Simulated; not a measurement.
**Mo2Ru: one candidate structure**

Aim: relax Mo2Ru from this start, VNi2 type (Immm, No. 71), and see where it ends.

Program: an electronic-structure code. Level of theory: DFT PBE, scalar-relativistic, plane waves, PAW. These are calculated values, not measurements.

## 1. The starting structure

It takes space group Immm (No. 71, orthorhombic). The conventional cell has a = 2.755 Å, b = 3.820 Å, c = 8.225 Å, α = 90.00°, β = 90.00°, γ = 90.00°. Around Mo (site symmetry mm2) lie 5 Ru at 2.72 to 2.75 Å and 7 Mo at 2.73 to 2.75 Å. Ru (site symmetry mmm) is surrounded by 10 Mo at 2.72 to 2.75 Å and 2 Ru at 2.75 Å.

Structure file:

```
CELL_PARAMETERS angstrom
-1.37725 1.91007 4.11238
1.37725 -1.91007 4.11238
1.37725 1.91007 -4.11238
ATOMIC_POSITIONS crystal
Mo 0.33400 0.33400 0.00000
Mo 0.66600 0.66600 0.00000
Ru 0.00000 0.00000 0.00000
```

## 2. A first look at the start

Input file input.yaml:

```yaml
crystal:
  lattice:
    - [-1.3772525328, 1.9100700425, 4.1123824162]
    - [1.3772525328, -1.9100700425, 4.1123824162]
    - [1.3772525328, 1.9100700425, -4.1123824162]
  atoms:
    - { symbol: Mo, position: [0.334, 0.334, 0.0] }
    - { symbol: Mo, position: [0.666, 0.666, 0.0] }
    - { symbol: Ru, position: [0.0, 0.0, 0.0] }
basis:
  ecutwfc: 420
kpoints:
  mp_grid: { grid: [8, 8, 8] }
hamiltonian:
  xc: pbe
scf:
  occupations: { method: gaussian, width: 0.1 }
  lower_state_search: "off"
output:
  forces: true
  stress: true
  eigenvalues: true
```

Log, shortened:

```text
[...]
SCF converged after 6 iterations
Free energy (F): -15790.025366 eV
[...]
E sigma→0 (E₀):  -15790.018886 eV
Entropy (-TS):   -0.012959 eV (-4.320 meV/atom)
Fermi energy:    22.473839 eV
[...]
--- Forces (eV/Å), atoms counted from 1 ---
  atom   1  Mo     0.00000000     0.00000000     0.56247031
  atom   2  Mo     0.00000000     0.00000000    -0.56247031
  atom   3  Ru     0.00000000     0.00000000     0.00000000
[...]
--- Stress (GPa, compression-positive) ---
       13.582673       0.000000       0.000000
        0.000000      16.030841       0.000000
        0.000000       0.000000      18.935510
  P = ⅓ Tr σ = 16.1830 GPa (161.830 kbar)
--- Band table (eV; the first three rows and the last of 95) ---
[...]
```

Run time: 4.1 s. Hardware: 1 thread of an Arm CPU, shared host; peak memory 0.36 GiB.

Read-out: pressure 16.2 GPa, largest force 0.56 eV/Å, gap on this mesh none (metal). Stress or forces are large, so a loose relaxation on a coarse mesh comes first.

## 3. Rough relaxation on the coarse mesh

input.yaml: that of step 2 with these lines changed.

```diff
@@ -22 +22,6 @@
   eigenvalues: true
+relax:
+  adjacent_minimum: "off"
+  f_tol: 0.04
+  max_steps: 70
+  cell: { stress_tol: 0.4 }
```

Log:

```text
Warning: RAYON_NUM_THREADS=1 ignored (pool sized by the plan → 1); use --threads N
basis.fft_grid_basis auto: the FFT boxes are laid along the combinations [[1, 0, 1], [0, 1, 1], [0, 0, 1]] of the cell's own vectors, 3.820, 2.755 and 4.739 Å long. The dense box has 27×20×32 points. Along the cell's own vectors, as sized, it would have 32×32×32, 1.90 times as many. Of the 8 symmetry operations that the crystal satisfies within crystal.symmetry.tolerance (time reversal apart; of a slab, those that keep its plane) the dense box along the cell's own vectors carries 8, and the one as laid loses 6 of those. basis.fft_grid_basis: typed keeps the cell's own vectors: state it where this run's energies or levels are differenced outside the engine with another run's, or held beside a run that keeps those vectors.
Engine: dft, aarch64-unknown-linux-gnu
Pseudopotentials: kind: paw
Pseudopotential: Mo, paw, valence charge 14, recommended cutoff 420 eV (normal), Mo.paw
Pseudopotential: Ru, paw, valence charge 16, recommended cutoff 420 eV (normal), Ru.paw
Functional definition: PBE
  parameter kappa = 0.804
  parameter beta = 0.06672455060314922
  exchange = pbe_x(kappa = kappa, mu = beta*pi^2/3)
  correlation = pbe_c(beta = beta)
Crystal: 3 atoms, lattice volume = 43.273 Å³
Basis set: ecut = 420 eV, 851 PW (Γ), FFT grids on a1+a3, a2+a3, a3, exchange–correlation on 54×40×64 points (8 copies of the dense FFT grid, shifted against one another)
Bands: 27, of which v1, the nominal top of the filled ones, is band 22 counted from 1 (21 counted from 0)
Symmetry: 8 space group operations
Space group: Immm (ITA 71), of the structure as read, at distance tolerance 3.5e-5 Å
k-points: 95 of 512
Non-local potential: Mo, projectors of the file, l = 0: 3, l = 1: 2, l = 2: 2, l = 3: 1
Non-local potential: Ru, projectors of the file, l = 0: 3, l = 1: 2, l = 2: 2, l = 3: 1
PAW form: soft (Blöchl's): semilocal exchange-correlation on the pseudo side does not see the compensation charge
PAW one-centre angular grid: Mo, 590 points (default); XC on 64 Gauss nodes
PAW one-centre angular grid: Ru, 590 points (default); XC on 64 Gauss nodes
Initial density: superposition of atomic densities (neutral atoms: chi_scale 0, normalization atom), corrected by the library's trained network
Initial wavefunctions: pseudopotential atomic-orbital guess
Functional: x = pbe(κ = 0.804, μ = 0.2195149727645171), c = pbe(β = 0.06672455060314922)
SCF iter   1: F=—  HF=-15790.024971 eV  |F-HF|=—  |Δ(HF+E_count)|=         —  Δρ=6.48e-3  dr2=6.13e-3  ethr=1.77e-3  ⟨swp⟩=5.2  Hψ=9952  notcnv=0
preconditioner: auto → Kerker (q_TF=auto, 2.736 Å⁻¹)  [metal: Δε(μ)=0.005 eV  Ē_g=4.602 eV  σ=0.100 eV  W_gap=0.03  n_scr=10 (ndim 8)  ℏωp=25.2 eV  f_vac=0.000  D(μ)=2.58/eV (n_scr^D=32)]
SCF iter   2: F=—  HF=-15790.025481 eV  |F-HF|=—  |Δ(HF+E_count)|=   5.10e-4  Δρ=3.59e-3  dr2=2.08e-3  ethr=1.39e-5  ⟨swp⟩=2.0  Hψ=4333  notcnv=0
SCF iter   3: F=—  HF=-15790.025375 eV  |F-HF|=—  |Δ(HF+E_count)|=   1.07e-4  Δρ=3.77e-4  dr2=3.91e-5  ethr=4.74e-6  ⟨swp⟩=2.3  Hψ=3822  notcnv=0
SCF iter   4: F=—  HF=-15790.025367 eV  |F-HF|=—  |Δ(HF+E_count)|=   8.09e-6  Δρ=9.20e-5  dr2=3.51e-6  ethr=8.88e-8  ⟨swp⟩=2.3  Hψ=4280  notcnv=0
SCF iter   5: F=—  HF=-15790.025366 eV  |F-HF|=—  |Δ(HF+E_count)|=   6.37e-7  Δρ=2.77e-5  dr2=2.61e-7  ethr=7.97e-9  ⟨swp⟩=2.0  Hψ=3456  notcnv=0
SCF iter   6: F=-15790.025366 eV  HF=-15790.025366 eV  |F-HF|=8.79e-10  |Δ(HF+E_count)|=   1.15e-8  Δρ=7.13e-6  dr2=1.37e-8  ethr=2.27e-10  ⟨swp⟩=5.1  Hψ=9579  notcnv=0
SCF 1 converged in 6 iterations: F = -15790.025366 eV  dr2 = 1.37e-8
relax step   1: F+E_penalty+E_count = -15790.02536594 eV  Δ(F+E_penalty+E_count) = +0.000e0 eV  max|allowed force component| = 5.625e-1 eV/Å  Δτ_max = 0.0000 Å  P = +16.183 GPa  Ω = 43.273 Å³  (6 SCF iters, dr2 threshold 1.00e-7 eV, accepted)
Crystal: 3 atoms, lattice volume = 48.466 Å³
Basis set: ecut = 420 eV, 961 PW (Γ), FFT grids on a1+a3, a2+a3, a3, exchange–correlation on 54×40×64 points (8 copies of the dense FFT grid, shifted against one another)
Initial density: handed on by an earlier stage of this run
Initial wavefunctions: those handed on with the density
iter 1 solved again at ethr=9.01e-4 eV; its pass at ethr=3.10e-3 eV (dr2=3.97e-1 eV) is discarded
SCF iter   1: F=—  HF=-15790.075083 eV  |F-HF|=—  |Δ(HF+E_count)|=         —  Δρ=2.08e-2  dr2=3.95e-1  ethr=9.01e-4  ⟨swp⟩=1.0  Hψ=12927  notcnv=0
preconditioner: auto → Kerker (q_TF=auto, 2.685 Å⁻¹)  [metal: Δε(μ)=0.030 eV  Ē_g=4.046 eV  σ=0.100 eV  W_gap=0.17  n_scr=10 (ndim 8)  ℏωp=23.9 eV  f_vac=0.000  D(μ)=2.85/eV (n_scr^D=34)]
SCF iter   2: F=—  HF=-15790.050835 eV  |F-HF|=—  |Δ(HF+E_count)|=   2.42e-2  Δρ=9.38e-3  dr2=8.11e-2  ethr=8.98e-4  ⟨swp⟩=1.2  Hψ=2588  notcnv=0
SCF iter   3: F=—  HF=-15790.045101 eV  |F-HF|=—  |Δ(HF+E_count)|=   5.73e-3  Δρ=1.52e-3  dr2=1.32e-3  ethr=1.84e-4  ⟨swp⟩=1.3  Hψ=2599  notcnv=0
SCF iter   4: F=—  HF=-15790.044958 eV  |F-HF|=—  |Δ(HF+E_count)|=   1.42e-4  Δρ=2.62e-4  dr2=3.31e-5  ethr=2.99e-6  ⟨swp⟩=2.0  Hψ=4613  notcnv=0
SCF iter   5: F=—  HF=-15790.044954 eV  |F-HF|=—  |Δ(HF+E_count)|=   4.10e-6  Δρ=9.97e-5  dr2=8.57e-6  ethr=7.51e-8  ⟨swp⟩=2.0  Hψ=3518  notcnv=0
SCF iter   6: F=—  HF=-15790.044953 eV  |F-HF|=—  |Δ(HF+E_count)|=   9.82e-7  Δρ=2.36e-5  dr2=3.09e-7  ethr=1.95e-8  ⟨swp⟩=2.1  Hψ=3120  notcnv=0
SCF iter   7: F=-15790.044953 eV  HF=-15790.044953 eV  |F-HF|=2.31e-9  |Δ(HF+E_count)|=   1.56e-8  Δρ=3.76e-6  dr2=6.97e-9  ethr=6.82e-10  ⟨swp⟩=3.9  Hψ=7643  notcnv=0
SCF 2 converged in 7 iterations: F = -15790.044953 eV  dr2 = 6.97e-9
relax step   2: F+E_penalty+E_count = -15790.04495301 eV  Δ(F+E_penalty+E_count) = -1.959e-2 eV  max|allowed force component| = 2.576e-2 eV/Å  Δτ_max = 0.0410 Å  P = -13.553 GPa  Ω = 48.466 Å³  energy of the carried Pulay correction = -1.764e-3 eV  (7 SCF iters, dr2 threshold 3.00e-7 eV, accepted)
Crystal: 3 atoms, lattice volume = 46.031 Å³
Basis set: ecut = 420 eV, 897 PW (Γ), FFT grids on a1+a3, a2+a3, a3, exchange–correlation on 54×40×64 points (8 copies of the dense FFT grid, shifted against one another)
iter 1 solved again at ethr=9.09e-5 eV; its pass at ethr=3.10e-3 eV (dr2=4.00e-2 eV) is discarded
SCF iter   1: F=—  HF=-15790.170185 eV  |F-HF|=—  |Δ(HF+E_count)|=         —  Δρ=6.95e-3  dr2=3.96e-2  ethr=9.09e-5  ⟨swp⟩=1.0  Hψ=12692  notcnv=0
preconditioner: auto → Kerker (q_TF=auto, 2.708 Å⁻¹)  [metal: Δε(μ)=0.028 eV  Ē_g=4.275 eV  σ=0.100 eV  W_gap=0.16  n_scr=10 (ndim 8)  ℏωp=24.5 eV  f_vac=0.000  D(μ)=2.54/eV (n_scr^D=28)]
SCF iter   2: F=—  HF=-15790.167750 eV  |F-HF|=—  |Δ(HF+E_count)|=   2.44e-3  Δρ=3.25e-3  dr2=8.47e-3  ethr=9.00e-5  ⟨swp⟩=1.0  Hψ=2565  notcnv=0
SCF iter   3: F=—  HF=-15790.167183 eV  |F-HF|=—  |Δ(HF+E_count)|=   5.67e-4  Δρ=5.35e-4  dr2=1.38e-4  ethr=1.92e-5  ⟨swp⟩=1.3  Hψ=2609  notcnv=0
SCF iter   4: F=—  HF=-15790.167167 eV  |F-HF|=—  |Δ(HF+E_count)|=   1.64e-5  Δρ=8.85e-5  dr2=3.08e-6  ethr=3.14e-7  ⟨swp⟩=2.1  Hψ=4635  notcnv=0
SCF iter   5: F=—  HF=-15790.167167 eV  |F-HF|=—  |Δ(HF+E_count)|=   1.51e-7  Δρ=3.22e-5  dr2=9.07e-7  ethr=7.00e-9  ⟨swp⟩=2.0  Hψ=3498  notcnv=0
SCF iter   6: F=-15790.167166 eV  HF=-15790.167166 eV  |F-HF|=2.40e-8  |Δ(HF+E_count)|=   9.54e-8  Δρ=6.82e-6  dr2=3.38e-8  ethr=6.82e-10  ⟨swp⟩=4.3  Hψ=8004  notcnv=0
SCF 3 converged in 6 iterations: F = -15790.167166 eV  dr2 = 3.38e-8
relax step   3: F+E_penalty+E_count = -15790.16716643 eV  Δ(F+E_penalty+E_count) = -1.222e-1 eV  max|allowed force component| = 7.412e-2 eV/Å  Δτ_max = 0.0105 Å  P = -1.847 GPa  Ω = 46.031 Å³  energy of the carried Pulay correction = -9.622e-4 eV  (6 SCF iters, dr2 threshold 3.00e-7 eV, accepted)
Crystal: 3 atoms, lattice volume = 45.685 Å³
Basis set: ecut = 420 eV, 881 PW (Γ), FFT grids on a1+a3, a2+a3, a3, exchange–correlation on 54×40×64 points (8 copies of the dense FFT grid, shifted against one another)
iter 1 solved again at ethr=6.24e-7 eV; its pass at ethr=3.10e-3 eV (dr2=2.74e-4 eV) is discarded
SCF iter   1: F=—  HF=-15790.169869 eV  |F-HF|=—  |Δ(HF+E_count)|=         —  Δρ=7.92e-4  dr2=2.41e-4  ethr=6.24e-7  ⟨swp⟩=3.0  Hψ=13111  notcnv=0
preconditioner: auto → Kerker (q_TF=auto, 2.711 Å⁻¹)  [metal: Δε(μ)=0.010 eV  Ē_g=4.322 eV  σ=0.100 eV  W_gap=0.06  n_scr=10 (ndim 8)  ℏωp=24.6 eV  f_vac=0.000  D(μ)=2.52/eV (n_scr^D=28)]
SCF iter   2: F=—  HF=-15790.169859 eV  |F-HF|=—  |Δ(HF+E_count)|=   1.02e-5  Δρ=4.31e-4  dr2=5.59e-5  ethr=5.48e-7  ⟨swp⟩=1.0  Hψ=2565  notcnv=0
SCF iter   3: F=—  HF=-15790.169858 eV  |F-HF|=—  |Δ(HF+E_count)|=   5.68e-7  Δρ=6.42e-5  dr2=1.18e-6  ethr=1.27e-7  ⟨swp⟩=1.1  Hψ=2574  notcnv=0
iter 4 did not close the SCF: its close was put off for the readings that it lacked (scf_convergence_deferred on its scf_iter line)
SCF iter   4: F=-15790.169858 eV  HF=-15790.169858 eV  |F-HF|=1.07e-8  |Δ(HF+E_count)|=   3.59e-8  Δρ=1.10e-5  dr2=4.31e-8  ethr=2.69e-9  ⟨swp⟩=2.3  Hψ=4502  notcnv=0
iter 5 did not close the SCF: its close was put off for the readings that it lacked (scf_convergence_deferred on its scf_iter line)
SCF iter   5: F=-15790.169858 eV  HF=-15790.169858 eV  |F-HF|=1.00e-9  |Δ(HF+E_count)|=   1.68e-9  Δρ=2.15e-6  dr2=2.28e-9  ethr=9.79e-11  ⟨swp⟩=2.4  Hψ=3583  notcnv=0
SCF iter   6: F=-15790.169858 eV  HF=-15790.169858 eV  |F-HF|=5.09e-11  |Δ(HF+E_count)|=  3.53e-10  Δρ=4.76e-7  dr2=1.18e-10  ethr=5.19e-12  ⟨swp⟩=1.8  Hψ=6643  notcnv=0
SCF 4 converged in 6 iterations: F = -15790.169858 eV  dr2 = 1.18e-10
relax step   4: F+E_penalty+E_count = -15790.16985813 eV  Δ(F+E_penalty+E_count) = -2.692e-3 eV  max|allowed force component| = 4.498e-2 eV/Å  Δτ_max = 0.0018 Å  P = +0.135 GPa  Ω = 45.685 Å³  energy of the carried Pulay correction = -8.447e-4 eV  (6 SCF iters, dr2 threshold 3.00e-7 eV, accepted)
Crystal: 3 atoms, lattice volume = 45.718 Å³
Basis set: ecut = 420 eV, 889 PW (Γ), FFT grids on a1+a3, a2+a3, a3, exchange–correlation on 54×40×64 points (8 copies of the dense FFT grid, shifted against one another)
iter 1 solved again at ethr=7.90e-7 eV; its pass at ethr=3.10e-3 eV (dr2=3.48e-4 eV) is discarded
SCF iter   1: F=—  HF=-15790.170175 eV  |F-HF|=—  |Δ(HF+E_count)|=         —  Δρ=7.54e-4  dr2=3.26e-4  ethr=7.90e-7  ⟨swp⟩=2.0  Hψ=11981  notcnv=0
preconditioner: auto → Kerker (q_TF=auto, 2.711 Å⁻¹)  [metal: Δε(μ)=0.010 eV  Ē_g=4.323 eV  σ=0.100 eV  W_gap=0.06  n_scr=10 (ndim 8)  ℏωp=24.6 eV  f_vac=0.000  D(μ)=2.54/eV (n_scr^D=32)]
SCF iter   2: F=—  HF=-15790.170154 eV  |F-HF|=—  |Δ(HF+E_count)|=   2.11e-5  Δρ=3.83e-4  dr2=7.83e-5  ethr=7.40e-7  ⟨swp⟩=1.0  Hψ=2565  notcnv=0
SCF iter   3: F=—  HF=-15790.170145 eV  |F-HF|=—  |Δ(HF+E_count)|=   8.75e-6  Δρ=6.40e-5  dr2=2.77e-6  ethr=1.78e-7  ⟨swp⟩=1.1  Hψ=2573  notcnv=0
iter 4 did not close the SCF: its close was put off for the readings that it lacked (scf_convergence_deferred on its scf_iter line)
SCF iter   4: F=-15790.170144 eV  HF=-15790.170144 eV  |F-HF|=1.26e-7  |Δ(HF+E_count)|=   6.97e-7  Δρ=1.46e-5  dr2=1.75e-7  ethr=6.29e-9  ⟨swp⟩=2.0  Hψ=2818  notcnv=0
iter 5 did not close the SCF: its close was put off for the readings that it lacked (scf_convergence_deferred on its scf_iter line)
SCF iter   5: F=-15790.170144 eV  HF=-15790.170144 eV  |F-HF|=1.04e-8  |Δ(HF+E_count)|=   4.68e-8  Δρ=4.98e-6  dr2=1.47e-8  ethr=3.98e-10  ⟨swp⟩=2.0  Hψ=3849  notcnv=0
SCF iter   6: F=-15790.170144 eV  HF=-15790.170144 eV  |F-HF|=8.37e-11  |Δ(HF+E_count)|=   2.27e-9  Δρ=8.53e-7  dr2=2.72e-10  ethr=3.34e-11  ⟨swp⟩=2.1  Hψ=7675  notcnv=0
SCF 5 converged in 6 iterations: F = -15790.170144 eV  dr2 = 2.72e-10
relax step   5: F+E_penalty+E_count = -15790.17014412 eV  Δ(F+E_penalty+E_count) = -2.860e-4 eV  max|allowed force component| = 3.098e-3 eV/Å  Δτ_max = 0.0029 Å  P = -0.023 GPa  Ω = 45.718 Å³  energy of the carried Pulay correction = -8.558e-4 eV  (6 SCF iters, dr2 threshold 3.00e-7 eV, accepted)
Basis set: ecut = 420 eV, 889 PW (Γ), FFT grids on a1+a3, a2+a3, a3, exchange–correlation on 54×40×72 points (8 copies of the dense FFT grid, shifted against one another)
Initial wavefunctions: pseudopotential atomic-orbital guess (no wavefunctions were taken with the density)
iter 1 solved again at ethr=4.07e-8 eV; its pass at ethr=3.10e-3 eV (dr2=1.79e-5 eV) is discarded
SCF iter   1: F=—  HF=-15790.170862 eV  |F-HF|=—  |Δ(HF+E_count)|=         —  Δρ=2.15e-4  dr2=1.37e-6  ethr=4.07e-8  ⟨swp⟩=3.0  Hψ=16945  notcnv=0
preconditioner: auto → Kerker (q_TF=auto, 2.711 Å⁻¹)  [metal: Δε(μ)=0.006 eV  Ē_g=4.321 eV  σ=0.100 eV  W_gap=0.03  n_scr=10 (ndim 8)  ℏωp=24.6 eV  f_vac=0.000  D(μ)=2.54/eV (n_scr^D=32)]
SCF iter   2: F=—  HF=-15790.170880 eV  |F-HF|=—  |Δ(HF+E_count)|=   1.83e-5  Δρ=1.11e-4  dr2=3.64e-7  ethr=3.12e-9  ⟨swp⟩=1.0  Hψ=2565  notcnv=0
iter 3 did not close the SCF: its close was put off for the readings that it lacked (scf_convergence_deferred on its scf_iter line)
SCF iter   3: F=-15790.170886 eV  HF=-15790.170886 eV  |F-HF|=6.55e-10  |Δ(HF+E_count)|=   6.52e-6  Δρ=3.04e-6  dr2=1.09e-9  ethr=8.27e-10  ⟨swp⟩=3.0  Hψ=4659  notcnv=0
iter 4 did not close the SCF: its close was put off for the readings that it lacked (scf_convergence_deferred on its scf_iter line)
SCF iter   4: F=-15790.170886 eV  HF=-15790.170886 eV  |F-HF|=1.46e-11  |Δ(HF+E_count)|=  6.91e-10  Δρ=5.90e-7  dr2=6.41e-11  ethr=2.47e-12  ⟨swp⟩=2.3  Hψ=4466  notcnv=0
iter 5 did not close the SCF: its close was put off for the readings that it lacked (scf_convergence_deferred on its scf_iter line)
SCF iter   5: F=-15790.170886 eV  HF=-15790.170886 eV  |F-HF|=0.00e0  |Δ(HF+E_count)|=  1.46e-11  Δρ=8.37e-8  dr2=2.29e-12  ethr=1.00e-12  ⟨swp⟩=1.0  Hψ=2565  notcnv=0
SCF iter   6: F=-15790.170886 eV  HF=-15790.170886 eV  |F-HF|=7.28e-12  |Δ(HF+E_count)|=  5.46e-12  Δρ=1.19e-8  dr2=3.96e-14  ethr=1.00e-12  ⟨swp⟩=1.1  Hψ=5527  notcnv=0
SCF 6 converged in 6 iterations: F = -15790.170886 eV  dr2 = 3.96e-14
relax step   6: F+E_penalty+E_count = -15790.17088647 eV  Δ(F+E_penalty+E_count) = -7.423e-4 eV  max|allowed force component| = 3.164e-3 eV/Å  Δτ_max = 0.0000 Å  P = -0.033 GPa  Ω = 45.718 Å³  stress off target by 1.67e-1 GPa  SCF on the basis re-selected at this cell (its energy is not comparable with the rows above)  (6 SCF iters)
basis re-selected at this cell: Δ(F+E_penalty+E_count) = -7.423e-4 eV, ΔP = -0.011 GPa vs the last step (what re-selecting the basis moved, of the pressure what is left beyond the Pulay correction that the steps carried, after the strain that the cell walked since its last selection, with what the two solves' SCF thresholds leave and, on support functions, any second-order correction that the steps lacked; it is no measure of the basis error at this ecutwfc). The dense FFT grid was sized anew with the basis: this SCF ran on 27×20×36 points, the steps before it on 27×20×32, so part of this shift can come from that change (see relax.cell in the input reference). This SCF's stress stands 1.67e-1 GPa from its target on what of the cell is left free (relax.cell.stress_tol is 4.00e-1 GPa) and its largest allowed force component is 3.16e-3 eV/Å (relax.f_tol is 4.00e-2 eV/Å): within both
SCF converged after 6 iterations
Free energy (F): -15790.170886 eV
Harris-Foulkes:  -15790.170886 eV  (|F-HF|=7.28e-12)
Internal energy: -15790.158196 eV  (E = F + TS)
E sigma→0 (E₀):  -15790.164541 eV
Entropy (-TS):   -0.012691 eV (-4.230 meV/atom)
Fermi energy:    21.065061 eV
--- Per-component energies (eV) ---
  E_band       = -186.749951
  E_kinetic    = 1395.788233
  E_local      = -2946.203925  (includes V_loc(G=0)·N_el)
  E_nonlocal   = 628.927013
  E_hartree    = 970.667974
  E_xc         = -557.229985
  E_vxc        = -696.841750  (∫ρ·V_xc dr)
  E_paw        = -9863.347668  (= ΣΔE_a)
  E_vpaw       = -509.755377  (= ΣTr[D̂ρ^β])
  E_aug_tail   = -0.000093  (compensation charges beyond the density's cutoff)
  E_ewald      = -5418.759745
  E_smearing   = -0.012691  (= −TS)
  E_closure    = 0.000000  (closes the sum)
  Σ components = -15790.170886   (vs F -15790.170886, Δ=0.00e0)
--- Forces (eV/Å), atoms counted from 1 ---
  atom   1  Mo     0.00000000     0.00000000     0.00316380
  atom   2  Mo     0.00000000     0.00000000    -0.00316380
  atom   3  Ru     0.00000000     0.00000000     0.00000000
  max |Σ_I F_I| component: 8.67e-19 eV/Å
--- Stress (GPa, compression-positive) ---
        0.044027       0.000000       0.000000
        0.000000      -0.167081       0.000000
        0.000000       0.000000       0.023070
  P = ⅓ Tr σ = -0.0333 GPa (-0.333 kbar)
--- Band table (eV; the first three rows and the last of 95) ---
  k-point 0: bands = ["-51.4835", "-39.8022", "-39.5941", "-21.5488", "-21.4799", "-21.2458", "-14.1691", "-14.0772", "-13.5137", "-13.4429", "-13.4090", "-13.2494", "13.9615", "16.7379", "17.4718", "17.8486", "18.1557", "18.9778", "19.4957", "19.9561", "20.0987", "20.1043", "20.7837", "22.4348", "22.4449", "22.7659", "23.0816"]
  k-point 1: bands = ["-51.4777", "-39.7777", "-39.5920", "-21.5416", "-21.4750", "-21.3057", "-14.1514", "-14.0386", "-13.5759", "-13.5449", "-13.3788", "-13.3726", "14.5859", "17.0968", "17.7739", "17.7946", "17.9801", "19.0473", "19.1078", "19.5642", "19.9362", "20.2452", "20.9044", "21.8515", "22.3277", "22.4690", "23.7080"]
  k-point 2: bands = ["-51.4637", "-39.7179", "-39.5869", "-21.5269", "-21.4603", "-21.4501", "-14.1344", "-13.9962", "-13.7686", "-13.7416", "-13.5267", "-13.3615", "15.8328", "17.1857", "17.3561", "17.9656", "18.1657", "18.8974", "19.3313", "19.6643", "19.8139", "20.4498", "21.5369", "21.6735", "22.4838", "22.6159", "23.3977"]
  k-point 94: bands = ["-51.4833", "-39.7526", "-39.6464", "-21.5512", "-21.4696", "-21.2464", "-14.0951", "-13.8837", "-13.7160", "-13.4862", "-13.4784", "-13.2108", "15.5962", "16.1624", "16.2165", "16.5000", "18.3414", "18.7200", "19.6224", "19.9940", "20.1584", "20.4533", "21.5912", "21.6562", "22.7949", "24.5567", "24.5696"]
--- Relaxed structure (5 steps of the walk, 5 accepted, 1 SCFs on fresh bases) ---
  F+E_penalty+E_count = -15790.17088647 eV   max|allowed force component| = 3.164e-3 eV/Å   (the final SCF, on the basis selected at the relaxed cell)
  cell:  # Å, volume = 45.7176 Å³
    - [-1.3886714918349714, 1.9350286371224683, 4.253407474587566]
    - [1.3886714918349714, -1.9350286371224683, 4.253407474587566]
    - [1.3886714918349714, 1.9350286371224683, -4.253407474587566]
  atoms:
    - { symbol: Mo, position: [0.3382902727142211, 0.3382902727142211, 4.5386454632819464e-36] }
    - { symbol: Mo, position: [0.6617097272857788, 0.6617097272857788, 2.1006318938729397e-36] }
    - { symbol: Ru, position: [-1.4939788397471775e-19, -1.4939788397471775e-19, -6.639277357154887e-36] }
```

It took 30 s on 1 thread of an Arm CPU, shared host; peak memory 0.37 GiB.

Step by step:

```
step  energy from step 1 (eV/cell)  largest force component (eV/Å)  pressure (GPa)  volume (Å³)
   1                        0.0000                          0.5625           16.18        43.27
   2                       -0.0196                          0.0258          -13.55        48.47
   3                       -0.1418                          0.0741           -1.85        46.03
   4                       -0.1445                          0.0450            0.13        45.69
   5                       -0.1448                          0.0031           -0.02        45.72
   6                       -0.1455                          0.0032           -0.03        45.72
```

Step 1 is the start. Step 6 repeats the geometry before it on a plane-wave basis chosen anew for that cell, so its energy need not be comparable with the rows above.

Lengths and angles in the start's conventional setting:

|  | before | after | change |
| --- | --- | --- | --- |
| a (Å) | 2.755 | 2.777 | +0.8 % |
| b (Å) | 3.820 | 3.870 | +1.3 % |
| c (Å) | 8.225 | 8.507 | +3.4 % |
| volume (Å³/atom) | 14.42 | 15.24 | +5.6 % |
| shortest distance (Å) | 2.722 | 2.750 | +1.0 % |
| space group (0.01 Å) | Immm | Immm | same |

Forces and stress were held to the start's 8 operations: a distortion of lower symmetry was not tested.

[end of part 1 of 2]
